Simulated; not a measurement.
# NiSn3: magnetic order and moments

The task, for NiSn3: find which magnetic order is lowest.

Program: an electronic-structure code. Level of theory: DFT PBEsol, scalar-relativistic, plane waves, PAW for the base; runs at other levels say so in their headings and inputs. These are calculated values, not measurements.

2 further runs of the same task are left out: 2 set aside as unsound or not needed.

**1. Starting point**

Symmetry: Pm-3m, No. 221, cubic system. Conventional cell: a = 4.409 Å, b = 4.409 Å, c = 4.409 Å, α = 90.00°, β = 90.00°, γ = 90.00°. Sn (site symmetry 4/mmm) is surrounded by 8 Sn at 3.12 Å and 4 Ni at 3.12 Å. Around Ni (site symmetry m-3m) lie 12 Sn at 3.12 Å.

As a file:

```
Sn Ni
1.0
     4.40871    0.00000    0.00000
     0.00000    4.40871    0.00000
     0.00000    0.00000    4.40871
Sn Ni
3 1
Direct
  0.00000 0.50000 0.50000
  0.50000 0.00000 0.50000
  0.50000 0.50000 0.00000
  0.00000 0.00000 0.00000
```

It is the result of an earlier relaxation at this level (volume 21.42 Å³/atom; gap on the mesh: none (metal)).

This is a hypothetical structure, made by putting the elements on a prototype's sites.

**2. Magnetic start: large parallel starting moments**

The input, input.yaml:

```yaml
crystal:
  lattice:
    - [4.408714271, 0.0, 0.0]
    - [0.0, 4.408714271, 0.0]
    - [0.0, 0.0, 4.408714271]
  atoms:
    - { symbol: Sn, position: [0.0, 0.5, 0.5] }
    - { symbol: Sn, position: [0.5, 0.0, 0.5] }
    - { symbol: Sn, position: [0.5, 0.5, 0.0] }
    - { symbol: Ni, position: [0.0, 0.0, 0.0], spin: 2.5 }
basis:
  ecutwfc: 420
kpoints:
  mp_grid: { grid: [10, 10, 10] }
hamiltonian:
  xc: pbesol
scf:
  occupations: { method: gaussian, width: 0.1 }
  lower_state_search: "off"
output:
  forces: true
  stress: true
  eigenvalues: true
  populations: true
magnetization:
  spin_polarized: true
```

Launch:

```bash
$ dft run input.yaml --threads 1 --pin off --max-ram 2560MiB --backend cpu --events-out ev --progress --plain --runs-dir out
```

Standard output (excerpt; [...] marks lines left out):

```text
Warning: RAYON_NUM_THREADS=1 ignored (pool sized by the plan → 1); use --threads N
[...]
Pseudopotentials: kind: paw
Pseudopotential: Sn, paw, valence charge 14, recommended cutoff 420 eV (normal), Sn.paw
Pseudopotential: Ni, paw, valence charge 18, recommended cutoff 420 eV (normal), Ni.paw
Functional definition: PBEsol
[...]
Crystal: 4 atoms, lattice volume = 85.691 Å³
Basis set: ecut = 420 eV, 1743 PW (Γ), exchange–correlation on 60×60×60 points (8 copies of the dense FFT grid, shifted against one another)
Bands: 38, of which v1, the nominal top of the filled ones, is band 30 counted from 1 (29 counted from 0)
Symmetry: 48 space group operations
Space group: Pm-3m (ITA 221), of the structure as read, at distance tolerance 4.4e-5 Å
Magnetic group: BNS 221.92 (UNI 1594), of the structure as read, at distance tolerance 4.4e-5 Å
k-points: 56 of 1000
[...]
Starting moments: Σ|m| = 2.5 μB on 1 of 4 sites
[...]
SCF iter   1: F=—  HF=-23654.587543 eV  |F-HF|=—  |Δ(HF+E_count)|=         —  Δρ=1.83e-1 (↑3.61e-2 ↓1.83e-1)  dr2=1.81e1  dr2_m=9.20e0  M=0.218 μB ∫|m|=0.296 μB  β_m=0.30  ethr=3.10e-3  ⟨swp⟩=7.6  Hψ=18042  notcnv=0
[...]
spin=Collinear: Kerker preconditioning applied to the charge; magnetization (m = ρ↑ − ρ↓) channel mixes plain (no charge-response kernel on spin).
[...]
spin-set hold released at iteration 8 (site moments contracting): the magnetisation degrees of freedom join the quasi-Newton model from the next iteration; the mixer history was flushed
[...]
SCF iter  19: F=-23653.271556 eV  HF=-23653.271556 eV  |F-HF|=2.91e-11  |Δ(HF+E_count)|=  3.64e-11  Δρ=1.05e-7 (↑1.05e-7 ↓8.95e-8)  dr2=3.35e-11  dr2_m=1.26e-12  M=0.000 μB ∫|m|=0.000 μB  ethr=1.00e-12  ⟨swp⟩=1.0  Hψ=12050  notcnv=0
WARN: the starting moments were not kept: the SCF closed with an absolute magnetisation of 2.6e-6 μB, where they sum to 2.5 μB in size (1 site). That is at most 0.1 of that sum. Measured as dr2_m measures the in/out step, that magnetisation stands 1.5e-12 eV from none, at or under the [...]
SCF converged after 19 iterations
Magnetization: 0.0000 μB (30.0000 up, 30.0000 down)
Absolute magnetization: 0.0000 μB (∫|ρ↑−ρ↓|, with the PAW one-centre terms)
Spin contamination: 0.0000 ħ² per cell (⟨S²⟩ above its minimum at these occupations)
Per-site moments (μB) at R_I (Å): [(-1.6044893427830004e-8, 1.2859405999019278), (-1.6044893307853173e-8, 1.2859405999019278), (-1.6044893297172753e-8, 1.2859405999019278), (-1.5519653171121024e-7, 1.2859405999019278)]
Free energy (F): -23653.271556 eV
[...]
E sigma→0 (E₀):  -23653.265611 eV
Entropy (-TS):   -0.011890 eV (-2.973 meV/atom)
Fermi energy:    12.783095 eV
[...]
--- Forces (eV/Å), atoms counted from 1 ---
  atom   1  Sn     0.00000000    -0.00000000     0.00000000
  atom   2  Sn    -0.00000000    -0.00000000     0.00000000
  atom   3  Sn     0.00000000    -0.00000000     0.00000000
  atom   4  Ni    -0.00000000    -0.00000000     0.00000000
[...]
--- Stress (GPa, compression-positive) ---
       -0.007739       0.000000       0.000000
        0.000000      -0.007739       0.000000
        0.000000       0.000000      -0.007739
  P = ⅓ Tr σ = -0.0077 GPa (-0.077 kbar)
--- Band table (eV; the first three rows and the last of 112) ---
[...]
--- Löwdin populations: 4 sites ---
  site symbol       q [e]    m [muB]
     0     Sn     14.0267     0.0000
     1     Sn     14.0267     0.0000
     2     Sn     14.0267     0.0000
     3     Ni     17.6342    -0.0000
  spilling = 0.004760 (of n_electrons = 60.000000)
```

Wall time 47 s (1 thread of Intel Xeon Platinum 8259CL at 2.50GHz (Skylake/Cascade Lake), shared host); peak memory 0.57 GiB.

Read-out: -5913.3164 eV/atom at zero smearing, pressure -0.01 GPa and no gap on the mesh. The moments have vanished. The log warns that the starting moments were lost.

**3. Start: antiferromagnetic, doubled cell, propagation vector (0, 0, 1/2)**

The input, input.yaml:

```yaml
crystal:
  lattice:
    - [4.408714271, 0.0, 0.0]
    - [0.0, 4.408714271, 0.0]
    - [0.0, 0.0, 8.8174285421]
  atoms:
    - { symbol: Sn, position: [0.0, 0.5, 0.25] }
    - { symbol: Sn, position: [0.5, 0.0, 0.25] }
    - { symbol: Sn, position: [0.5, 0.5, 0.0] }
    - { symbol: Ni, position: [0.0, 1.0, 1.0], spin: 1.0 }
    - { symbol: Sn, position: [0.0, 0.5, 0.75] }
    - { symbol: Sn, position: [0.5, 0.0, 0.75] }
    - { symbol: Sn, position: [0.5, 0.5, 0.5] }
    - { symbol: Ni, position: [0.0, 1.0, 0.5], spin: -1.0 }
basis:
  ecutwfc: 420
kpoints:
  mp_grid: { grid: [10, 10, 5] }
hamiltonian:
  xc: pbesol
scf:
  occupations: { method: gaussian, width: 0.1 }
  lower_state_search: "off"
output:
  forces: true
  stress: true
  eigenvalues: true
  populations: true
magnetization:
  spin_polarized: true
```

Launch:

```bash
$ dft run input.yaml --threads 1 --pin off --max-ram 2560MiB --backend cpu --events-out ev --progress --plain --runs-dir out
```

Standard output (excerpt; [...] marks lines left out):

```text
Warning: RAYON_NUM_THREADS=1 ignored (pool sized by the plan → 1); use --threads N
[...]
[... 4 set-up lines as earlier in the session ...]
[...]
Crystal: 8 atoms, lattice volume = 171.382 Å³
Basis set: ecut = 420 eV, 3429 PW (Γ), exchange–correlation on 60×60×120 points (8 copies of the dense FFT grid, shifted against one another)
Bands: 74, of which v1, the nominal top of the filled ones, is band 60 counted from 1 (59 counted from 0)
Symmetry: 16 space group operations
Space group: P4/mmm (ITA 123), of the structure as read, at distance tolerance 5.6e-5 Å
Magnetic group: BNS 123.348 (UNI 1008), of the structure as read, at distance tolerance 5.6e-5 Å
k-points: 63 of 500
[...]
Starting moments: Σ|m| = 2 μB on 2 of 8 sites
Starting magnetic order: antiferromagnet; a translation exchanges its spin sublattices: spin-degenerate at every k-point
[...]
WARN: the starting moments were not kept: the SCF closed with an absolute magnetisation of 1.1e-5 μB, where they sum to 2 μB in size (2 sites). That is at most 0.1 of that sum. Measured as dr2_m measures the in/out step, that magnetisation stands 6.6e-11 eV from none, at or under the [...]
Fermi energy:    12.783096 eV
[...]
--- Forces (eV/Å), atoms counted from 1 ---
  atom   1  Sn     0.00000000     0.00000000    -0.00000000
  atom   2  Sn    -0.00000000     0.00000000    -0.00000000
  atom   3  Sn     0.00000000    -0.00000000     0.00000000
  atom   4  Ni    -0.00000000     0.00000000     0.00000000
  atom   5  Sn     0.00000000     0.00000000     0.00000000
  atom   6  Sn     0.00000000    -0.00000000     0.00000000
  atom   7  Sn     0.00000000     0.00000000     0.00000000
  atom   8  Ni    -0.00000000     0.00000000     0.00000000
[...]
--- Stress (GPa, compression-positive) ---
       -0.007746       0.000000       0.000000
        0.000000      -0.007746       0.000000
        0.000000       0.000000      -0.007745
  P = ⅓ Tr σ = -0.0077 GPa (-0.077 kbar)
--- Band table (eV; the first three rows and the last of 126) ---
[...]
--- Löwdin populations: 8 sites ---
  site symbol       q [e]    m [muB]
     0     Sn     14.0267     0.0000
     1     Sn     14.0267     0.0000
     2     Sn     14.0267     0.0000
     3     Ni     17.6342     0.0000
     4     Sn     14.0267     0.0000
     5     Sn     14.0267     0.0000
     6     Sn     14.0267    -0.0000
     7     Ni     17.6342    -0.0000
  spilling = 0.004760 (of n_electrons = 120.000000)
```

Run time: 2.4 min. Hardware: 1 thread of Intel Xeon Platinum 8259CL at 2.50GHz (Skylake/Cascade Lake), shared host; peak memory 1.1 GiB.

Read-out: -5913.3164 eV/atom at zero smearing, pressure -0.01 GPa and no gap on the mesh. The moments have vanished. The log warns that the starting moments were lost.

**4. The magnetic starts in order of energy**

All runs keep the base geometry. A propagation vector, in units of the reciprocal vectors, doubles the cell. Energies are extrapolated to zero smearing. The moments by site are integrated in spheres around the atoms, sized by the neighbour distance.

```csv
start,ends,energy above the lowest (meV/atom),site moments (μB),gap on the mesh (eV),pressure (GPa),CPU time
no spin,non-magnetic (imposed),0.00,none,metal,0.0,56 s
large parallel starting moments,non-magnetic,0.00,none over 0.05,metal,0.0,47 s
"antiferromagnetic, doubled cell, propagation vector (0, 0, 1/2)",non-magnetic,0.00,none over 0.05,metal,0.0,2.4 min
```

**5. Start: no spin polarisation, with r2SCAN**

The input, input.yaml:

```yaml
crystal:
  lattice:
    - [4.408714271, 0.0, 0.0]
    - [0.0, 4.408714271, 0.0]
    - [0.0, 0.0, 4.408714271]
  atoms:
    - { symbol: Sn, position: [0.0, 0.5, 0.5] }
    - { symbol: Sn, position: [0.5, 0.0, 0.5] }
    - { symbol: Sn, position: [0.5, 0.5, 0.0] }
    - { symbol: Ni, position: [0.0, 0.0, 0.0] }
basis:
  ecutwfc: 500
kpoints:
  mp_grid: { grid: [10, 10, 10] }
hamiltonian:
  xc: r2scan
scf:
  occupations: { method: gaussian, width: 0.1 }
  lower_state_search: "off"
output:
  forces: true
  stress: true
  eigenvalues: true
```

Launch:

```bash
$ dft run input.yaml --threads 1 --pin off --max-ram 2560MiB --backend cpu --events-out ev --progress --plain --runs-dir out
```

Standard output (excerpt; [...] marks lines left out):

```text
Warning: RAYON_NUM_THREADS=1 ignored (pool sized by the plan → 1); use --threads N
[...]
[... 1 set-up line as earlier in the session ...]
Pseudopotential: Sn, paw, valence charge 14, recommended cutoff 500 eV (meta_gga), Sn.paw
Pseudopotential: Ni, paw, valence charge 18, recommended cutoff 500 eV (meta_gga), Ni.paw
Functional definition: r2SCAN
[...]
Crystal: 4 atoms, lattice volume = 85.691 Å³
Basis set: ecut = 500 eV, 2109 PW (Γ), exchange–correlation on 144×144×144 points (64 copies of the dense FFT grid, shifted against one another)
Bands: 36, of which v1, the nominal top of the filled ones, is band 30 counted from 1 (29 counted from 0)
[... 2 set-up lines as earlier in the session ...]
k-points: 56 of 1000
[...]
SCF iter   1: F=-23958.545847 eV  HF=-23959.389787 eV  |F-HF|=8.44e-1  |Δ(HF+E_count)|=         —  Δρ=3.82e-2  dr2=1.08e0  dr2_τ=5.53e-2  ethr=1.77e-3  ⟨swp⟩=7.1  Hψ=8644  notcnv=0  defer=1
[...]
SCF iter  11: F=-23959.418817 eV  HF=-23959.418817 eV  |F-HF|=3.64e-10  |Δ(HF+E_count)|=   2.34e-8  Δρ=1.08e-6  dr2=1.62e-9  dr2_τ=4.54e-11  ethr=1.67e-10  ⟨swp⟩=9.1  Hψ=8166  notcnv=0
[...]
SCF converged after 11 iterations
Free energy (F): -23959.418817 eV
[...]
E sigma→0 (E₀):  -23959.413984 eV
Entropy (-TS):   -0.009666 eV (-2.417 meV/atom)
Fermi energy:    12.931347 eV
[...]
--- Forces (eV/Å), atoms counted from 1 ---
  atom   1  Sn     0.00000000     0.00000000     0.00000000
  atom   2  Sn     0.00000000    -0.00000000     0.00000000
  atom   3  Sn     0.00000000    -0.00000000     0.00000000
  atom   4  Ni    -0.00000000     0.00000000    -0.00000000
[...]
--- Stress (GPa, compression-positive) ---
        1.708796       0.000000       0.000000
        0.000000       1.708796       0.000000
        0.000000       0.000000       1.708796
  P = ⅓ Tr σ = 1.7088 GPa (17.088 kbar)
--- Band table (eV; the first three rows and the last of 56) ---
[...]
```

Wall time 36 s (1 thread of Intel Xeon Platinum 8259CL at 2.50GHz (Skylake/Cascade Lake), shared host); peak memory 0.72 GiB.

Result: -5989.8535 eV/atom at zero smearing, pressure 1.71 GPa and no gap on the mesh.

**6. Start: large parallel starting moments, with r2SCAN**

Edit input.yaml of step 5 so:

```diff
@@ -9,3 +9,3 @@
     - { symbol: Sn, position: [0.5, 0.5, 0.0] }
-    - { symbol: Ni, position: [0.0, 0.0, 0.0] }
+    - { symbol: Ni, position: [0.0, 0.0, 0.0], spin: 2.5 }
 basis:
@@ -23 +23,4 @@
   eigenvalues: true
+  populations: true
+magnetization:
+  spin_polarized: true
```

Launch:

```bash
$ dft run input.yaml --threads 1 --pin off --max-ram 2560MiB --backend cpu --events-out ev --progress --plain --runs-dir out
```

Standard output (excerpt; [...] marks lines left out):

```text
Warning: RAYON_NUM_THREADS=1 ignored (pool sized by the plan → 1); use --threads N
[...]
[... 4 set-up lines as earlier in the session ...]
[...]
Crystal: 4 atoms, lattice volume = 85.691 Å³
Basis set: ecut = 500 eV, 2109 PW (Γ), exchange–correlation on 144×144×144 points (64 copies of the dense FFT grid, shifted against one another)
Bands: 38, of which v1, the nominal top of the filled ones, is band 30 counted from 1 (29 counted from 0)
[... 2 set-up lines as earlier in the session ...]
Magnetic group: BNS 221.92 (UNI 1594), of the structure as read, at distance tolerance 4.4e-5 Å
k-points: 56 of 1000
[...]
Starting moments: Σ|m| = 2.5 μB on 1 of 4 sites
[...]
WARN: the starting moments were not kept: the SCF closed with an absolute magnetisation of 4.2e-5 μB, where they sum to 2.5 μB in size (1 site). That is at most 0.1 of that sum. Measured as dr2_m measures the in/out step, that magnetisation stands 2.7e-9 eV from none, at or under the [...]
Per-site moments (μB) at R_I (Å): [(-1.013388887234185e-6, 1.2859405999019278), (-1.0133888868062068e-6, 1.2859405999019278), (-1.0133888871640884e-6, 1.2859405999019278), (2.8161704909838573e-5, 1.2859405999019278)]
Free energy (F): -23959.418817 eV
[...]
E sigma→0 (E₀):  -23959.413984 eV
Entropy (-TS):   -0.009666 eV (-2.417 meV/atom)
Fermi energy:    12.931353 eV
[...]
--- Forces (eV/Å), atoms counted from 1 ---
  atom   1  Sn     0.00000000    -0.00000000     0.00000000
  atom   2  Sn    -0.00000000    -0.00000000    -0.00000000
  atom   3  Sn     0.00000000     0.00000000     0.00000000
  atom   4  Ni    -0.00000000     0.00000000     0.00000000
[...]
--- Stress (GPa, compression-positive) ---
        1.708758      -0.000000       0.000000
        0.000000       1.708758       0.000000
        0.000000       0.000000       1.708758
  P = ⅓ Tr σ = 1.7088 GPa (17.088 kbar)
--- Band table (eV; the first three rows and the last of 112) ---
[...]
--- Löwdin populations: 4 sites ---
  site symbol       q [e]    m [muB]
     0     Sn     14.0311    -0.0000
     1     Sn     14.0311    -0.0000
     2     Sn     14.0311    -0.0000
     3     Ni     17.6194     0.0000
  spilling = 0.004790 (of n_electrons = 60.000000)
```

Wall time 3.2 min (1 thread of Intel Xeon Platinum 8259CL at 2.50GHz (Skylake/Cascade Lake), shared host); peak memory 0.85 GiB.

This run gives -5989.8535 eV/atom at zero smearing, pressure 1.71 GPa and no gap on the mesh. The moments have vanished. The log warns that the starting moments were lost; that the state wasn't tested for a lower one.

**7. The magnetic starts in order of energy with r2SCAN**

All runs keep the base geometry. Energies are extrapolated to zero smearing. Site moments are spin moments in atom-centred spheres that scale with the neighbour distance.

```csv
start,ends,energy above the lowest (meV/atom),site moments (μB),gap on the mesh (eV),pressure (GPa),CPU time
no spin,non-magnetic (imposed),0.00,none,metal,1.7,36 s
large parallel starting moments,non-magnetic,0.00,none over 0.05,metal,1.7,3.2 min
```

**8. Outcome**

| quantity | value |
| --- | --- |
| magnetic state | non-magnetic from all starts in the table |
| magnetic state with r2SCAN | non-magnetic from all starts in the table |

All starts in the table end without moments: as far as tried, the cell is non-magnetic at this level. All starts in the table with r2SCAN end without moments: as far as tried, the cell is non-magnetic at this level. A spin-polarised run here lost its starting moments, which speaks against magnetism, though one start doesn't rule it out.
